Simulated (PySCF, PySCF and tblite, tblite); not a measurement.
# C₆H₇FN₂: a path driven as a shift of bonds, and NMR exchange

Aim: the barrier and rate of a shift of bonds in C₆H₇FN₂ (`C=C(C)c1cn[nH]c1F`), and what it does to NMR lines.

Computed with tblite 0.8.0 (tight binding) and PySCF 2.14.0 (DFT, with response routines of our own); each step states its level. Atoms count from 0 throughout.

## (1) The molecule as given

16 atoms, charge 0, multiplicity 1; geometry from: force field or distance geometry start.

Bonds of the start (Å): C0–C1 1.34, C0–H10 1.08, C0–H9 1.10, C1–C2 1.50, C1–C3 1.44, C2–H11 1.11, C2–H12 1.09, C2–H13 1.09, C3–C4 1.42, C3–C7 1.39, C4–H14 1.08, C4–N5 1.33, C7–F8 1.33, N5–N6 1.35, N6–C7 1.36, N6–H15 1.01.

## (2) GFN2-xTB relaxation, start minimum

What the job is given:

```
{"job": {"xc": "GFN2-xTB", "basis": "xTB", "kind": "relax"}, "charge": 0, "multiplicity": 1}
C     -1.464100     1.133500     0.980200
C     -0.948500     0.193200     0.178600
C     -1.837800    -0.774500    -0.540300
C      0.460600     0.002200    -0.044100
C      1.108500    -0.927400    -0.894500
N      2.439600    -0.839900    -0.867100
N      2.661100     0.144700     0.026700
C      1.520900     0.667100     0.550200
F      1.466800     1.641500     1.456800
H     -2.550600     1.230600     1.114900
H     -0.865800     1.847500     1.524100
H     -2.908000    -0.591000    -0.318000
H     -1.732700    -0.670000    -1.618200
H     -1.629900    -1.807300    -0.258600
H      0.661300    -1.650300    -1.560600
H      3.611000     0.409000     0.258400
```

Launch:

```
$ OMP_NUM_THREADS=1 python ens_run.py task.json out
```

One launch serves the whole session.

Log:

```text
step      E/eV     max force
  0    -733.36732    2.079
  1    -733.44569    0.706
  2    -733.46641    0.483
  3    -733.48023    0.320
  4    -733.48511    0.263
  5    -733.48871    0.222
  6    -733.49271    0.229
  7    -733.49543    0.138
  8    -733.49674    0.088
  9    -733.49762    0.089
 10    -733.49830    0.077
 11    -733.49871    0.056
 12    -733.49893    0.048
 13    -733.49911    0.037
 14    -733.49928    0.040
 15    -733.49940    0.025
 16    -733.49945    0.016
 17    -733.49949    0.014
 18    -733.49952    0.017
 19    -733.49953    0.012
 20    -733.49954    0.009
 21    -733.49955    0.008
 22    -733.49956    0.011
 23    -733.49957    0.007
 24    -733.49957    0.006
 25    -733.49958    0.006
 26    -733.49958    0.008
 27    -733.49959    0.012
 28    -733.49960    0.008
 29    -733.49960    0.005
 30    -733.49961    0.005
 31    -733.49961    0.005
 32    -733.49961    0.006
 33    -733.49962    0.005
 34    -733.49962    0.004
 35    -733.49962    0.005
 36    -733.49962    0.006
 37    -733.49963    0.005
 38    -733.49963    0.007
 39    -733.49964    0.007
 40    -733.49965    0.007
 41    -733.49965    0.009
 42    -733.49966    0.008
 43    -733.49967    0.008
 44    -733.49968    0.008
 45    -733.49968    0.007
 46    -733.49969    0.006
 47    -733.49969    0.006
 48    -733.49970    0.006
 49    -733.49971    0.008
 50    -733.49971    0.008
 51    -733.49972    0.007
 52    -733.49973    0.008
 53    -733.49974    0.009
 54    -733.49976    0.012
 55    -733.49978    0.013
 56    -733.49980    0.015
 57    -733.49983    0.017
 58    -733.49985    0.015
 59    -733.49987    0.010
 60    -733.49988    0.008
 61    -733.49989    0.006
 62    -733.49990    0.007
 63    -733.49991    0.009
 64    -733.49992    0.009
 65    -733.49994    0.006
 66    -733.49994    0.003
 67    -733.49994    0.003
```

Hardware: 1 thread of AMD EPYC 9R14, shared host.

Relaxing gained 0.133 eV and moved the atoms by 0.06 Å on average (rms).

## (3) Relaxed scan, to the middle

What the job is given:

```
{"job": {"xc": "GFN2-xTB", "basis": "xTB", "coordinate": [["d", [15, 6], 1], ["d", [15, 5], -1]], "kind": "drive"}, "charge": 0, "multiplicity": 1}
C     -1.470036     1.102897     0.998927
C     -0.982693     0.170896     0.184668
C     -1.870565    -0.766773    -0.577759
C      0.448143    -0.004799    -0.024670
C      1.099550    -0.944464    -0.860938
N      2.407604    -0.830248    -0.814270
N      2.658440     0.166850     0.035741
C      1.514183     0.682033     0.525344
F      1.574960     1.690722     1.393121
H     -2.530540     1.218912     1.142013
H     -0.840412     1.779578     1.548356
H     -2.914549    -0.571384    -0.349280
H     -1.717498    -0.645850    -1.649314
H     -1.641729    -1.799646    -0.319262
H      0.654307    -1.689952    -1.487327
H      3.603236     0.450171     0.243240
```

Log:

```text
point  coordinate     E/eV
  0     -0.924     -733.43169
  1     -0.802     -733.22403
  2     -0.668     -732.87514
  3     -0.510     -732.37450
  4     -0.266     -731.77505
  5      0.006     -731.54082
```

Hardware: 1 thread of AMD EPYC 9R14, shared host.

The highest point is number 5, 43.6 kcal/mol above the first.

## (4) Relaxed scan, from the middle, back

What the job is given:

```
{"job": {"xc": "GFN2-xTB", "basis": "xTB", "coordinate": [["d", [15, 6], 1], ["d", [15, 5], -1]], "kind": "drive"}, "charge": 0, "multiplicity": 1}
C     -1.496240     1.085944     1.012485
C     -0.962401     0.175458     0.203247
C     -1.809084    -0.789634    -0.571922
C      0.475854     0.063134     0.003032
C      1.161469    -0.826612    -0.828697
N      2.464781    -0.557985    -0.856839
N      2.694695     0.522414     0.026423
C      1.511956     0.843365     0.536002
F      1.431270     1.810777     1.443240
H     -2.562609     1.159726     1.137314
H     -0.907228     1.789677     1.571252
H     -2.861803    -0.615505    -0.367079
H     -1.634179    -0.668400    -1.639892
H     -1.563997    -1.816488    -0.303833
H      0.774853    -1.626554    -1.427254
H      3.274901    -0.525262     0.016793
```

Log:

```text
point  coordinate     E/eV
  0     -0.190     -731.65497
  1     -0.383     -732.03511
  2     -0.539     -732.48145
  3     -0.664     -732.86289
  4     -0.767     -733.14461
  5     -0.862     -733.34090
  6     -0.952     -733.45954
  7     -1.037     -733.49846
```

## (5) Relaxed scan, from the middle, on

job is that of step 4.

Log:

```text
point  coordinate     E/eV
  0      0.220     -731.73578
  1      0.405     -732.16546
  2      0.551     -732.60718
  3      0.669     -732.97135
  4      0.768     -733.23411
  5      0.860     -733.41705
  6      0.947     -733.51933
  7      1.031     -733.54738
```

## (6) Nudged elastic band, leg 1

What the job is given:

```
{"job": {"xc": "GFN2-xTB", "basis": "xTB", "kind": "neb"}, "charge": 0, "multiplicity": 1}
C     -1.474267     1.107997     0.987018
C     -0.984713     0.171758     0.179027
C     -1.870086    -0.773875    -0.576542
C      0.446666    -0.000172    -0.030274
C      1.099417    -0.914325    -0.893293
N      2.407526    -0.804512    -0.837942
N      2.657037     0.163879     0.045020
C      1.511906     0.666310     0.545750
F      1.571263     1.644793     1.447601
H     -2.534958     1.221057     1.131295
H     -0.845766     1.791173     1.529715
H     -2.913988    -0.589682    -0.338316
H     -1.728381    -0.649176    -1.649250
H     -1.627785    -1.804695    -0.322088
H      0.654796    -1.637872    -1.545327
H      3.601597     0.437096     0.266616
```

Log:

```text
image   E - E0 / eV
  0       0.0000
  1       0.1254
  2       0.9046
  3       1.9593
  4       0.7860
  5       0.0434
  6      -0.0488
```

Hardware: 1 thread of AMD EPYC 9R14, shared host.

The highest point is number 3, 45.2 kcal/mol above the first.

## (7) Saddle search, leg 1

What the job is given:

```
{"job": {"xc": "GFN2-xTB", "basis": "xTB", "kind": "saddle"}, "charge": 0, "multiplicity": 1}
C     -1.496075     1.096247     1.007362
C     -0.963142     0.181734     0.201812
C     -1.807501    -0.795266    -0.562036
C      0.475255     0.066603     0.000624
C      1.158635    -0.832790    -0.824277
N      2.464253    -0.575490    -0.844822
N      2.696104     0.513808     0.026306
C      1.513494     0.844856     0.530314
F      1.436558     1.828010     1.420591
H     -2.562395     1.165896     1.139247
H     -0.902380     1.804023     1.557179
H     -2.860475    -0.629875    -0.352362
H     -1.642191    -0.682539    -1.632766
H     -1.553476    -1.818261    -0.286910
H      0.767394    -1.638127    -1.413908
H      3.275941    -0.528829     0.033646
```

Log:

```text
step      E/eV     max force
  0    -731.54052   0.0511
  1    -731.54092   0.0046
  2    -731.54092   0.0014
lowest wavenumbers (cm-1): -1619.3 28.6 166.5 188.9 191.9 301.7
```

Point group C1; 1 imaginary mode, 1619i cm⁻¹, carried by H15. Steps downhill from it reached both ends.

## (8) DFT refinement, start: PBE0-D3(BJ)/def2-SVP

What the job is given:

```
{"job": {"xc": "PBE0", "basis": "def2-SVP", "kind": "refine"}, "charge": 0, "multiplicity": 1}
C     -1.470036     1.102897     0.998927
C     -0.982693     0.170896     0.184668
C     -1.870565    -0.766773    -0.577759
C      0.448143    -0.004799    -0.024670
C      1.099550    -0.944464    -0.860938
N      2.407604    -0.830248    -0.814270
N      2.658440     0.166850     0.035741
C      1.514183     0.682033     0.525344
F      1.574960     1.690722     1.393121
H     -2.530540     1.218912     1.142013
H     -0.840412     1.779578     1.548356
H     -2.914549    -0.571384    -0.349280
H     -1.717498    -0.645850    -1.649314
H     -1.641729    -1.799646    -0.319262
H      0.654307    -1.689952    -1.487327
H      3.603236     0.450171     0.243240
```

Log:

```text
step      E/eV     max force
  0    -12009.70906   0.8955
  1    -12009.76161   0.1947
  2    -12009.76266   0.0261
  3    -12009.76244   0.0429
  4    -12009.76270   0.0102
```

It took 64 s on 1 thread of AMD EPYC 9R14, shared host; peak memory 0.65 GiB.

Gain 0.054 eV; displacement 0.03 Å root mean square.

DFT refinement, saddle of leg 1: PBE0-D3(BJ)/def2-SVP:

What the job is given:

```
{"job": {"xc": "PBE0", "basis": "def2-SVP", "kind": "refine"}, "charge": 0, "multiplicity": 1}
C     -1.498243     1.102023     1.001438
C     -0.962965     0.187432     0.197543
C     -1.803954    -0.800210    -0.556268
C      0.475244     0.075781    -0.005728
C      1.156061    -0.823831    -0.832800
N      2.462698    -0.576322    -0.847432
N      2.699878     0.503628     0.034658
C      1.516057     0.844053     0.532346
F      1.440911     1.819738     1.431211
H     -2.564273     1.163608     1.138548
H     -0.908155     1.817116     1.545325
H     -2.857532    -0.641851    -0.343531
H     -1.643303    -0.693417    -1.628271
H     -1.539731    -1.818891    -0.274647
H      0.761091    -1.616662    -1.436224
H      3.266215    -0.542194     0.043831
```

Log:

```text
step      E/eV     max force
  0    -12007.53159   1.2504
  1    -12007.63099   0.2846
  2    -12007.63724   0.1194
  3    -12007.63815   0.0265
  4    -12007.63819   0.0085
```

Wall time 63 s (1 thread of AMD EPYC 9R14, shared host); peak memory 0.65 GiB.

Gain 0.107 eV; displacement 0.04 Å root mean square.

## (9) DFT refinement, end: PBE0-D3(BJ)/def2-SVP

What the job is given:

```
{"job": {"xc": "PBE0", "basis": "def2-SVP", "kind": "refine"}, "charge": 0, "multiplicity": 1}
C     -1.565929     1.114293     0.985674
C     -0.978592     0.207687     0.209677
C     -1.770787    -0.792765    -0.580628
C      0.467918     0.116706     0.068894
C      1.194625    -0.792292    -0.683296
N      2.499832    -0.503688    -0.519881
N      2.692814     0.535960     0.289908
C      1.486704     0.913967     0.647138
F      1.327760     1.946242     1.466873
H     -2.638228     1.159384     1.071637
H     -1.012153     1.835800     1.557884
H     -2.835212    -0.645010    -0.421585
H     -1.559099    -0.690077    -1.644121
H     -1.510329    -1.806697    -0.279674
H      0.873810    -1.602700    -1.304696
H      3.297131    -0.967055    -0.924794
```

Log:

```text
step      E/eV     max force
  0    -12009.89478   0.6742
  1    -12009.94083   0.1493
  2    -12009.94145   0.0718
  3    -12009.94158   0.0678
  4    -12009.94177   0.0198
  5    -12009.94176   0.0022
```

Wall time 76 s (1 thread of AMD EPYC 9R14, shared host); peak memory 0.65 GiB.

The energy fell by 0.047 eV, and the atoms moved 0.05 Å (root mean square).

## (10) Shieldings, start: CAM-B3LYP/pcSseg-1

What the job is given:

```
{"job": {"kind": "nmr", "xc": "CAM-B3LYP", "basis": "pcSseg-1", "pop": false}, "charge": 0, "multiplicity": 1}
C     -1.481108     1.100564     1.025849
C     -0.981956     0.173651     0.191944
C     -1.875822    -0.749177    -0.584245
C      0.456580    -0.005792    -0.021158
C      1.120560    -0.959153    -0.846516
N      2.437117    -0.847131    -0.810886
N      2.666162     0.169174     0.026522
C      1.526513     0.692384     0.512824
F      1.569117     1.704227     1.351296
H     -2.560681     1.204591     1.157244
H     -0.839660     1.774642     1.596005
H     -2.934259    -0.546952    -0.373238
H     -1.713099    -0.639531    -1.668995
H     -1.670815    -1.803147    -0.334771
H      0.663277    -1.728408    -1.467623
H      3.610476     0.469002     0.234336
```

Log:

```text
coarse grid: 14072 points
cycle   1  E = -441.7430446285  dE =  1.891e+00  |g| = 6.199e-01  |ddm| = 3.966e+00
cycle   2  E = -441.7221831858  dE =  2.086e-02  |g| = 7.608e-01  |ddm| = 1.356e+00
cycle   3  E = -441.8293380696  dE = -1.072e-01  |g| = 7.173e-02  |ddm| = 6.811e-01
cycle   4  E = -441.8301689049  dE = -8.308e-04  |g| = 4.009e-02  |ddm| = 9.415e-02
cycle   5  E = -441.8305097058  dE = -3.408e-04  |g| = 9.804e-03  |ddm| = 5.057e-02
cycle   6  E = -441.8305306134  dE = -2.091e-05  |g| = 4.176e-03  |ddm| = 1.370e-02
cycle   7  E = -441.8305344030  dE = -3.790e-06  |g| = 9.548e-04  |ddm| = 4.651e-03
final grid: 138440 points
cycle   8  E = -441.9050409934  dE = -3.185e-05  |g| = 5.396e-03  |ddm| = 2.431e-02
cycle   9  E = -441.9050392017  dE =  1.792e-06  |g| = 6.597e-03  |ddm| = 9.315e-03
cycle  10  E = -441.9050468271  dE = -7.625e-06  |g| = 6.790e-04  |ddm| = 4.888e-03
cycle  11  E = -441.9050469265  dE = -9.947e-08  |g| = 2.421e-04  |ddm| = 8.021e-04
cycle  12  E = -441.9050469391  dE = -1.252e-08  |g| = 1.154e-04  |ddm| = 3.650e-04
cycle  13  E = -441.9050469417  dE = -2.649e-09  |g| = 2.139e-05  |ddm| = 1.251e-04
cycle  14  E = -441.9050469419  dE = -1.564e-10  |g| = 9.146e-06  |ddm| = 3.352e-05
converged SCF energy = -441.9050469419

GIAO shielding tensors (ppm)
atom      isotropic    diamagn.    paramagn.     s11        s22        s33       span
  0 C       63.051     253.340    -190.289    -44.337     86.235    147.254    191.591
  1 C       38.157     256.607    -218.450    -88.741     43.467    159.745    248.486
  2 C      158.763     245.725     -86.962    142.062    151.608    182.618     40.556
  3 C       74.284     260.247    -185.963     31.674     41.159    150.021    118.347
  4 C       36.428     247.488    -211.060    -54.872     38.679    125.476    180.348
  5 N      -51.768     326.783    -378.551   -290.920    -54.047    189.663    480.583
  6 N       58.354     331.523    -273.169    -30.820     87.888    117.994    148.814
  7 C       18.767     248.347    -229.579    -36.010     26.853     65.460    101.470
  8 F      324.277     474.730    -150.453    240.106    307.846    424.879    184.773
  9 H       26.029      29.716      -3.687     23.715     24.398     29.975      6.259
 10 H       25.697      32.190      -6.493     22.132     24.716     30.244      8.112
 11 H       29.428      28.368       1.059     25.238     28.520     34.525      9.287
 12 H       29.249      29.149       0.100     25.381     28.009     34.356      8.975
 13 H       29.220      29.146       0.074     25.305     28.009     34.346      9.040
 14 H       24.014      30.693      -6.679     20.692     24.016     27.332      6.640
 15 H       22.647      31.114      -8.467     17.546     23.346     27.050      9.504
```

It took 28 s on 1 thread of AMD EPYC 9R14, shared host; peak memory 0.98 GiB.

This run: HOMO -7.67 eV, LUMO 0.81 eV; dipole 0.68 D.

## (11) Shieldings, saddle of leg 1: CAM-B3LYP/pcSseg-1

What the job is given:

```
{"job": {"kind": "nmr", "xc": "CAM-B3LYP", "basis": "pcSseg-1", "pop": false}, "charge": 0, "multiplicity": 1}
C     -1.498375     1.116525     1.003585
C     -0.961511     0.190991     0.192557
C     -1.808970    -0.803637    -0.545681
C      0.485803     0.089927    -0.024160
C      1.173948    -0.806094    -0.854734
N      2.487190    -0.544432    -0.887303
N      2.718285     0.534169     0.020783
C      1.531214     0.839715     0.532268
F      1.436218     1.785762     1.439842
H     -2.580617     1.165506     1.145793
H     -0.887140     1.843101     1.540231
H     -2.874486    -0.657012    -0.325247
H     -1.668498    -0.713744    -1.635337
H     -1.541029    -1.836998    -0.270667
H      0.770541    -1.620506    -1.456499
H      3.217428    -0.583273     0.124571
```

Log:

```text
coarse grid: 14072 points
cycle   1  E = -441.6726772758  dE =  1.858e+00  |g| = 6.013e-01  |ddm| = 3.945e+00
cycle   2  E = -441.6794887757  dE = -6.811e-03  |g| = 6.460e-01  |ddm| = 1.094e+00
cycle   3  E = -441.7497748463  dE = -7.029e-02  |g| = 8.748e-02  |ddm| = 5.355e-01
cycle   4  E = -441.7508920077  dE = -1.117e-03  |g| = 3.934e-02  |ddm| = 9.693e-02
cycle   5  E = -441.7511889715  dE = -2.970e-04  |g| = 1.490e-02  |ddm| = 4.701e-02
cycle   6  E = -441.7512340156  dE = -4.504e-05  |g| = 4.767e-03  |ddm| = 1.547e-02
cycle   7  E = -441.7512389452  dE = -4.930e-06  |g| = 1.055e-03  |ddm| = 5.420e-03
final grid: 138440 points
cycle   8  E = -441.8263421310  dE = -3.364e-05  |g| = 4.298e-03  |ddm| = 2.382e-02
cycle   9  E = -441.8263418269  dE =  3.041e-07  |g| = 4.821e-03  |ddm| = 8.184e-03
cycle  10  E = -441.8263461403  dE = -4.313e-06  |g| = 6.491e-04  |ddm| = 4.256e-03
cycle  11  E = -441.8263462185  dE = -7.823e-08  |g| = 2.376e-04  |ddm| = 7.271e-04
cycle  12  E = -441.8263462305  dE = -1.199e-08  |g| = 1.107e-04  |ddm| = 3.341e-04
cycle  13  E = -441.8263462329  dE = -2.405e-09  |g| = 2.094e-05  |ddm| = 1.006e-04
cycle  14  E = -441.8263462330  dE = -1.390e-10  |g| = 9.541e-06  |ddm| = 3.561e-05
converged SCF energy = -441.8263462330

GIAO shielding tensors (ppm)
atom      isotropic    diamagn.    paramagn.     s11        s22        s33       span
  0 C       56.604     253.315    -196.711    -53.085     73.812    149.085    202.170
  1 C       39.796     257.075    -217.279    -86.748     46.887    159.249    245.996
  2 C      158.761     245.889     -87.127    141.297    152.359    182.628     41.331
  3 C       53.159     262.296    -209.137     -4.286     17.922    145.841    150.128
  4 C       23.569     248.392    -224.823    -67.319     16.336    121.690    189.009
  5 N      -12.518     322.258    -334.776   -206.634    -22.472    191.552    398.186
  6 N      -15.737     326.372    -342.109   -179.609    -43.010    175.408    355.017
  7 C        1.267     245.908    -244.641    -73.380     23.192     53.989    127.369
  8 F      300.953     474.374    -173.422    192.940    293.185    416.733    223.793
  9 H       25.757      29.637      -3.879     23.308     24.253     29.710      6.402
 10 H       25.209      31.771      -6.563     21.616     24.382     29.628      8.012
 11 H       29.316      28.491       0.825     25.034     28.430     34.483      9.449
 12 H       29.184      29.246      -0.062     25.274     27.906     34.371      9.097
 13 H       29.262      29.530      -0.268     25.449     27.985     34.353      8.903
 14 H       23.440      31.139      -7.699     20.304     22.683     27.334      7.031
 15 H       17.963      25.865      -7.902      4.833     23.403     25.653     20.820
```

Run time: 28 s. Hardware: 1 thread of AMD EPYC 9R14, shared host; peak memory 0.98 GiB.

Key values: HOMO -8.26 eV, LUMO 0.21 eV; dipole 2.85 D.

(Part 1 of 2 ends here.)
